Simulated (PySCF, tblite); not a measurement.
**C7H9BF2: geometry, infrared bands and NMR shifts**

What infrared bands and NMR shifts should C7H9BF2 (`BC/C(C)=C\C#CC(F)F`) show?

Programs: tblite 0.8.0 and PySCF 2.14.0, with density-fitted response routines of our own. Each step states its level of theory. These are calculated values for one molecule in the gas phase, unless marked as measured. Atoms count from 0, in the outputs and in this text.

### 1 The starting structure

19 atoms, charge 0, multiplicity 1; geometry from: force field or distance geometry start.

Bonds of the start (Å): B0–C1 1.58, C1–C2 1.51, C2–C3 1.51, C2–C4 1.33, C4–C5 1.44, C5–C6 1.21, C6–C7 1.47, C7–F8 1.38, C7–F9 1.38, B0–H10 1.17, B0–H11 1.19, C1–H12 1.12, C1–H13 1.11, C3–H14 1.10, C3–H15 1.12, C3–H16 1.11, C4–H17 1.09, C7–H18 1.10.

### 2 Geometry optimisation with GFN2-xTB

What the job is given:

```
{"job": {"kind": "relax", "xc": "GFN2-xTB", "basis": "xTB"}, "charge": 0, "multiplicity": 1}
B     -1.485300     1.544400     0.200400
C     -1.265000     0.139700     0.889400
C     -0.990200    -0.941200    -0.132400
C     -2.119600    -1.849100    -0.550800
C      0.203400    -1.098700    -0.707100
C      1.333300    -0.263200    -0.406000
C      2.283700     0.442200    -0.145200
C      3.432100     1.298800     0.182700
F      4.174300     0.708300     1.187900
F      2.968600     2.529500     0.600400
H     -0.766200     2.445700     0.426100
H     -2.385500     1.686400    -0.563400
H     -0.418500     0.204100     1.625000
H     -2.162700    -0.107000     1.489600
H     -2.298400    -1.765100    -1.633800
H     -1.855200    -2.904900    -0.282600
H     -3.064100    -1.598800    -0.017400
H      0.346700    -1.882900    -1.452200
H      4.058900     1.420900    -0.718000
```

Command:

```bash
OMP_NUM_THREADS=1 python probes_run.py task.json out
```

One launch serves the whole session: the jobs run in the order shown.

Log:

```text
step      E/eV     max force
  0    -821.02392    1.231
  1    -821.12131    0.669
  2    -821.16638    0.578
  3    -821.18070    1.074
  4    -821.18500    0.844
  5    -821.19194    0.106
  6    -821.19325    0.097
  7    -821.19628    0.199
  8    -821.19718    0.144
  9    -821.19839    0.066
 10    -821.19920    0.070
 11    -821.20005    0.088
 12    -821.20073    0.067
 13    -821.20136    0.049
 14    -821.20193    0.064
 15    -821.20257    0.077
 16    -821.20335    0.078
 17    -821.20427    0.084
 18    -821.20521    0.086
 19    -821.20606    0.086
 20    -821.20684    0.073
 21    -821.20769    0.070
 22    -821.20863    0.092
 23    -821.20958    0.084
 24    -821.21045    0.073
 25    -821.21127    0.069
 26    -821.21205    0.059
 27    -821.21270    0.050
 28    -821.21318    0.047
 29    -821.21356    0.055
 30    -821.21398    0.057
 31    -821.21455    0.060
 32    -821.21518    0.068
 33    -821.21568    0.046
 34    -821.21603    0.045
 35    -821.21633    0.040
 36    -821.21675    0.057
 37    -821.21733    0.071
 38    -821.21812    0.080
 39    -821.21909    0.106
 40    -821.22030    0.108
 41    -821.22177    0.102
 42    -821.22351    0.125
 43    -821.22553    0.142
 44    -821.22794    0.150
 45    -821.23080    0.160
 46    -821.23392    0.153
 47    -821.23680    0.179
 48    -821.22343    0.497
 49    -821.24086    0.129
 50    -821.24274    0.115
 51    -821.24960    0.239
 52    -821.25293    0.189
 53    -821.26014    0.113
 54    -821.26232    0.099
 55    -821.26452    0.141
 56    -821.26730    0.154
 57    -821.27036    0.133
 58    -821.27323    0.112
 59    -821.27427    0.099
 60    -821.27684    0.120
 61    -821.27903    0.114
 62    -821.28131    0.097
 63    -821.28248    0.119
 64    -821.28387    0.091
 65    -821.28555    0.120
 66    -821.28766    0.092
 67    -821.28879    0.077
 68    -821.28989    0.081
 69    -821.29102    0.086
 70    -821.29210    0.130
 71    -821.29410    0.212
 72    -821.29672    0.113
 73    -821.30001    0.187
 74    -821.30272    0.184
 75    -821.30505    0.118
 76    -821.30798    0.133
 77    -821.30979    0.123
 78    -821.31136    0.104
 79    -821.31449    0.092
 80    -821.31538    0.083
 81    -821.31673    0.064
 82    -821.31729    0.051
 83    -821.31770    0.046
 84    -821.31797    0.045
 85    -821.31837    0.050
 86    -821.31893    0.047
 87    -821.31947    0.044
 88    -821.31989    0.041
 89    -821.32020    0.033
 90    -821.32048    0.036
 91    -821.32073    0.038
 92    -821.32098    0.039
 93    -821.32123    0.038
 94    -821.32150    0.036
 95    -821.32179    0.040
 96    -821.32209    0.043
 97    -821.32237    0.039
 98    -821.32260    0.029
 99    -821.32275    0.028
100    -821.32283    0.022
101    -821.32291    0.017
102    -821.32303    0.023
103    -821.32319    0.024
104    -821.32334    0.026
105    -821.32345    0.023
106    -821.32353    0.023
107    -821.32363    0.021
108    -821.32376    0.029
109    -821.32385    0.090
110    -821.32396    0.037
111    -821.32406    0.034
112    -821.32421    0.020
113    -821.32431    0.026
114    -821.32445    0.018
115    -821.32452    0.018
116    -821.32456    0.017
117    -821.32461    0.016
118    -821.32465    0.018
119    -821.32471    0.017
120    -821.32477    0.017
121    -821.32483    0.016
122    -821.32489    0.019
123    -821.32493    0.018
124    -821.32498    0.017
125    -821.32503    0.014
126    -821.32507    0.011
127    -821.32510    0.013
128    -821.32513    0.013
129    -821.32517    0.016
130    -821.32522    0.016
131    -821.32526    0.020
132    -821.32529    0.018
133    -821.32532    0.013
134    -821.32535    0.012
135    -821.32538    0.011
136    -821.32541    0.012
137    -821.32547    0.015
138    -821.32556    0.018
139    -821.32567    0.022
140    -821.32576    0.022
141    -821.32581    0.015
142    -821.32583    0.010
143    -821.32584    0.009
```

Along the way: (not every step is listed)

| step | energy from step 0 (eV) | largest force (eV/Å) |
| --- | --- | --- |
| 0 | 0.0000 | 1.2311 |
| 1 | -0.0974 | 0.6686 |
| 2 | -0.1425 | 0.5776 |
| 3 | -0.1568 | 1.0740 |
| 4 | -0.1611 | 0.8444 |
| 5 | -0.1680 | 0.1063 |
| 6 | -0.1693 | 0.0973 |
| 7 | -0.1724 | 0.1990 |
| 8 | -0.1733 | 0.1436 |
| 21 | -0.1838 | 0.0698 |
| 34 | -0.1921 | 0.0448 |
| 47 | -0.2129 | 0.1794 |
| 60 | -0.2529 | 0.1197 |
| 73 | -0.2761 | 0.1874 |
| 86 | -0.2950 | 0.0465 |
| 99 | -0.2988 | 0.0278 |
| 112 | -0.3003 | 0.0199 |
| 125 | -0.3011 | 0.0136 |
| 138 | -0.3016 | 0.0179 |
| 139 | -0.3017 | 0.0224 |
| 140 | -0.3018 | 0.0216 |
| 141 | -0.3019 | 0.0149 |
| 142 | -0.3019 | 0.0103 |
| 143 | -0.3019 | 0.0095 |

Distances of close pairs at the start and the end, largest changes first:

| bond | before (Å) | after (Å) | change (Å) |
| --- | --- | --- | --- |
| C4–C5 | 1.437 | 1.404 | -0.033 |
| C3–H15 | 1.121 | 1.091 | -0.030 |
| C1–H12 | 1.123 | 1.095 | -0.028 |
| C3–H16 | 1.113 | 1.090 | -0.024 |
| C6–C7 | 1.470 | 1.448 | -0.022 |
| B0–H11 | 1.189 | 1.168 | -0.021 |
| C7–F8 | 1.382 | 1.363 | -0.019 |
| C1–C2 | 1.513 | 1.494 | -0.019 |

The end geometry stands in the next job.

### 3 Infrared spectrum with GFN2-xTB

What the job is given:

```
{"job": {"kind": "ir", "xc": "GFN2-xTB", "basis": "xTB"}, "charge": 0, "multiplicity": 1}
B     -1.932237     1.447700     0.360895
C     -1.187473     0.153996     0.858888
C     -0.926993    -0.883662    -0.183599
C     -2.094860    -1.734108    -0.563451
C      0.266678    -1.032362    -0.772919
C      1.393737    -0.260617    -0.448288
C      2.387662     0.379402    -0.212537
C      3.555006     1.165784     0.126923
F      4.191039     0.674085     1.227697
F      3.221465     2.450624     0.434713
H     -2.264640     2.241057     1.151218
H     -2.152420     1.622763    -0.773173
H     -0.236303     0.492461     1.284000
H     -1.740399    -0.294614     1.689541
H     -1.859905    -2.392181    -1.396339
H     -2.405287    -2.345577     0.284595
H     -2.938928    -1.101199    -0.836072
H      0.422052    -1.774724    -1.544919
H      4.292002     1.200423    -0.694635
```

Log:

```text
mode    cm-1     km/mol
  1       8.6      2.09
  2      41.6      0.05
  3      69.1      1.56
  4      77.7      1.75
  5     121.3      2.02
  6     140.0      1.91
  7     158.3      0.55
  8     178.5      1.53
  9     216.2      1.55
 10     313.1      5.07
 11     334.0      1.13
 12     393.9      3.19
 13     407.8      2.01
 14     481.2      1.64
 15     491.2     12.17
 16     536.9      1.43
 17     580.0     16.36
 18     620.9     19.22
 19     755.9      8.08
 20     801.9     21.21
 21     847.8      8.15
 22     864.8    186.74
 23     918.4     18.57
 24     964.6     37.10
 25     972.1    210.01
 26    1006.7     57.91
 27    1020.8     70.66
 28    1028.7     37.18
 29    1100.7     25.55
 30    1176.6      3.09
 31    1189.8     47.89
 32    1234.5     23.46
 33    1236.6     67.28
 34    1237.6      9.98
 35    1285.7    105.35
 36    1324.6     37.52
 37    1401.8     10.34
 38    1422.1     18.66
 39    1472.6      7.22
 40    1480.4     10.44
 41    1672.2    115.32
 42    2345.8    114.51
 43    2649.2     92.51
 44    2686.6    123.37
 45    2845.7     33.73
 46    2939.1     13.50
 47    2958.0     24.01
 48    2995.0     25.58
 49    3015.5     27.91
 50    3043.3     10.19
 51    3049.7     48.97
```

The strongest bands and the atoms that carry them (share of the mass-weighted mode):

| cm⁻¹ | km/mol | atoms |
| --- | --- | --- |
| 865 | 186.7 | H11 19 %, B0 16 %, H10 14 %, C7 14 % |
| 972 | 210.0 | C7 65 %, F8 17 %, F9 15 % |
| 1021 | 70.7 | H15 22 %, C7 17 %, C3 12 %, H16 12 % |
| 1286 | 105.3 | H18 32 %, C7 28 %, C2 11 % |
| 1672 | 115.3 | C2 52 %, C4 41 % |
| 2346 | 114.5 | C5 50 %, C6 49 % |
| 2649 | 92.5 | H11 51 %, H10 45 % |
| 2687 | 123.4 | H10 48 %, H11 41 %, B0 11 % |

### 4 Nuclear shieldings: PBE0/pcSseg-1

The job, as its differences from that of step 3:

```diff
@@ -1,2 +1,2 @@
-{"job": {"kind": "ir", "xc": "GFN2-xTB", "basis": "xTB"}, "charge": 0, "multiplicity": 1}
+{"job": {"kind": "nmr", "xc": "PBE0", "basis": "pcSseg-1"}, "charge": 0, "multiplicity": 1}
 B     -1.932237     1.447700     0.360895
```

Method: GIAO PBE0/pcSseg-1 NMR shielding, non-relativistic, gas phase.

Log:

```text
coarse grid: 16440 points
cycle   1  E = -495.7943745127  dE =  1.345e+00  |g| = 7.699e-01  |ddm| = 4.188e+00
cycle   2  E = -495.7187563080  dE =  7.562e-02  |g| = 1.059e+00  |ddm| = 1.638e+00
cycle   3  E = -495.9009200363  dE = -1.822e-01  |g| = 1.632e-01  |ddm| = 1.013e+00
cycle   4  E = -495.9055308729  dE = -4.611e-03  |g| = 8.458e-02  |ddm| = 2.116e-01
cycle   5  E = -495.9071747622  dE = -1.644e-03  |g| = 2.296e-02  |ddm| = 7.916e-02
cycle   6  E = -495.9072965067  dE = -1.217e-04  |g| = 3.533e-03  |ddm| = 2.531e-02
cycle   7  E = -495.9072988317  dE = -2.325e-06  |g| = 1.564e-03  |ddm| = 4.642e-03
final grid: 161224 points
cycle   8  E = -495.9805398412  dE = -6.269e-05  |g| = 8.068e-03  |ddm| = 7.286e-02
cycle   9  E = -495.9805365167  dE =  3.325e-06  |g| = 9.633e-03  |ddm| = 1.932e-02
cycle  10  E = -495.9805552485  dE = -1.873e-05  |g| = 1.301e-03  |ddm| = 9.514e-03
cycle  11  E = -495.9805555256  dE = -2.771e-07  |g| = 4.379e-04  |ddm| = 1.362e-03
cycle  12  E = -495.9805555580  dE = -3.246e-08  |g| = 2.451e-04  |ddm| = 5.030e-04
cycle  13  E = -495.9805555714  dE = -1.338e-08  |g| = 4.817e-05  |ddm| = 2.178e-04
cycle  14  E = -495.9805555719  dE = -5.098e-10  |g| = 1.985e-05  |ddm| = 6.837e-05
converged SCF energy = -495.9805555719

GIAO shielding tensors (ppm)
atom      isotropic    diamagn.    paramagn.     s11        s22        s33       span
  0 B        7.552     192.881    -185.329    -68.473    -36.520    127.650    196.123
  1 C      140.568     252.354    -111.786    117.588    145.484    158.633     41.045
  2 C       12.580     263.121    -250.542   -116.513     -8.076    162.328    278.840
  3 C      157.933     246.401     -88.468    143.132    145.072    185.594     42.462
  4 C       81.638     260.557    -178.919     -7.126    110.668    141.373    148.499
  5 C       91.579     252.087    -160.508      8.606     12.639    253.491    244.885
  6 C       93.875     266.625    -172.750     19.736     40.167    221.722    201.986
  7 C       75.739     238.995    -163.257     57.035     71.509     98.671     41.636
  8 F      291.539     472.003    -180.464    163.199    342.041    369.379    206.180
  9 F      294.392     475.158    -180.766    166.839    342.951    373.386    206.546
 10 H       23.638      29.995      -6.357     16.055     26.573     28.285     12.229
 11 H       23.790      30.281      -6.491     14.426     28.319     28.624     14.198
 12 H       28.188      32.637      -4.449     21.873     30.307     32.383     10.510
 13 H       29.064      31.177      -2.113     24.362     29.318     33.511      9.149
 14 H       29.685      29.324       0.360     25.870     28.578     34.606      8.737
 15 H       29.662      28.104       1.558     26.057     27.807     35.122      9.065
 16 H       29.762      28.729       1.033     26.223     28.157     34.907      8.684
 17 H       26.084      32.568      -6.484     22.472     26.763     29.017      6.546
 18 H       24.993      25.853      -0.860     22.606     23.301     29.072      6.465
```

Wall time 74 s (1 thread of Arm Neoverse N1, shared host); peak memory 0.95 GiB.

The references, computed at this level on geometries of the same kind, shield at (ppm): ¹H TMS 31.72, ¹³C TMS 186.9, ¹⁹F CFCl3 170.9, ¹¹B BF3·OEt2 100.1. Their shielding less the atom's gives the shift. The references are single molecules in the gas phase, so shifts against H2O, NH3, PH3, H3PO4 or CFCl3 are not on the usual liquid scales and can be off by tens of ppm. Atoms listed in one row are averaged.

| atoms | environment | σ (ppm) | δ (ppm) | δ scaled to CDCl3 |
| --- | --- | --- | --- | --- |
| C2 | fully substituted alkene carbon | 12.6 | 174.3 | 168.2 |
| C7 | propargylic sp3 CH bonded to 2 F | 75.7 | 111.2 | 106.6 |
| C4 | alkene CH | 81.6 | 105.3 | 100.8 |
| C5 | alkyne carbon | 91.6 | 95.3 | 91.1 |
| C6 | alkyne carbon | 93.9 | 93.1 | 88.9 |
| C1 | allylic sp3 CH2 bonded to B | 140.6 | 46.4 | 43.3 |
| C3 | allylic methyl carbon | 157.9 | 29.0 | 26.4 |
| H10, H11 | hydrogen on a boron bonded to C | 23.71 | 8.00 | – |
| H18 | hydrogen on a propargylic sp3 CH bonded to 2 F | 24.99 | 6.72 | 6.44 |
| H17 | hydrogen on an alkene CH | 26.08 | 5.63 | 5.42 |
| H12, H13 | hydrogen on an allylic sp3 CH2 bonded to B | 28.63 | 3.09 | 3.02 |
| H14, H15, H16 | hydrogen on an allylic methyl carbon | 29.70 | 2.01 | 2.00 |
| B0 | boron bonded to C, 2 H | 7.6 | 92.5 | – |
| F8, F9 | fluorine of a CF2 group | 293.0 | -122.0 | – |

The scaled column applies a straight-line fit of computed shieldings to shifts measured in CDCl3, and one for carbons that bear F (root-mean-square error 0.16 ppm for H, 1.9 ppm for C).

Charges from the same density, by scheme (e):

| atoms | Mulliken | IAO | Hirshfeld | ESP fit |
| --- | --- | --- | --- | --- |
| B0 | 0.21 | 0.09 | 0.18 | 0.50 |
| C1 | -0.37 | -0.42 | -0.14 | -0.45 |
| C2 | -0.33 | 0.09 | 0.05 | 0.38 |
| C3 | -0.14 | -0.42 | -0.11 | -0.56 |
| C4 | -0.13 | -0.22 | -0.07 | -0.44 |
| C5 | 0.18 | 0.01 | -0.02 | 0.04 |
| C6 | -0.28 | -0.12 | -0.09 | -0.19 |
| C7 | 0.54 | 0.44 | 0.15 | 0.40 |
| F8, F9 | -0.30 | -0.30 | -0.11 | -0.21 |

Mayer bond orders: B0–C1 0.97, C1–C2 1.07, C2–C3 1.07, C2–C4 1.77, C4–C5 1.16, C5–C6 2.21, C6–C7 1.15, C7–F8 0.95, C7–F9 0.94.

### 5 Outcome

```
                                                                 quantity                                            value
                                strongest single infrared mode (GFN2-xTB)                             972 cm⁻¹, 210 km/mol
                                             zero-point energy (GFN2-xTB)                                    85.9 kcal/mol
                                   ¹³C shifts against TMS (PBE0/pcSseg-1)  174.3, 111.2, 105.3, 95.3, 93.1, 46.4, 29.0 ppm
   ¹H shifts against TMS (PBE0/pcSseg-1, means over atoms taken as alike)                 8.00, 6.72, 5.63, 3.09, 2.01 ppm
                              ¹¹B shifts against BF3·OEt2 (PBE0/pcSseg-1)                                         92.5 ppm
¹⁹F shifts against CFCl3 (PBE0/pcSseg-1, means over atoms taken as alike)                                       -122.0 ppm
```

In words: Over 143 steps the energy fell by 0.302 eV; of the close pairs, C4–C5 changed most, 1.437 to 1.404 Å. No mode is imaginary among the 51: a minimum at this level. The strongest single mode, at 972 cm⁻¹, moves mainly C7. Unscaled tight-binding wavenumbers are off by several per cent, some by more. Its intensities can rank the bands wrongly. At PBE0/pcSseg-1: The widest tensor belongs to C2: span 279 ppm, with a paramagnetic part of -251 ppm.
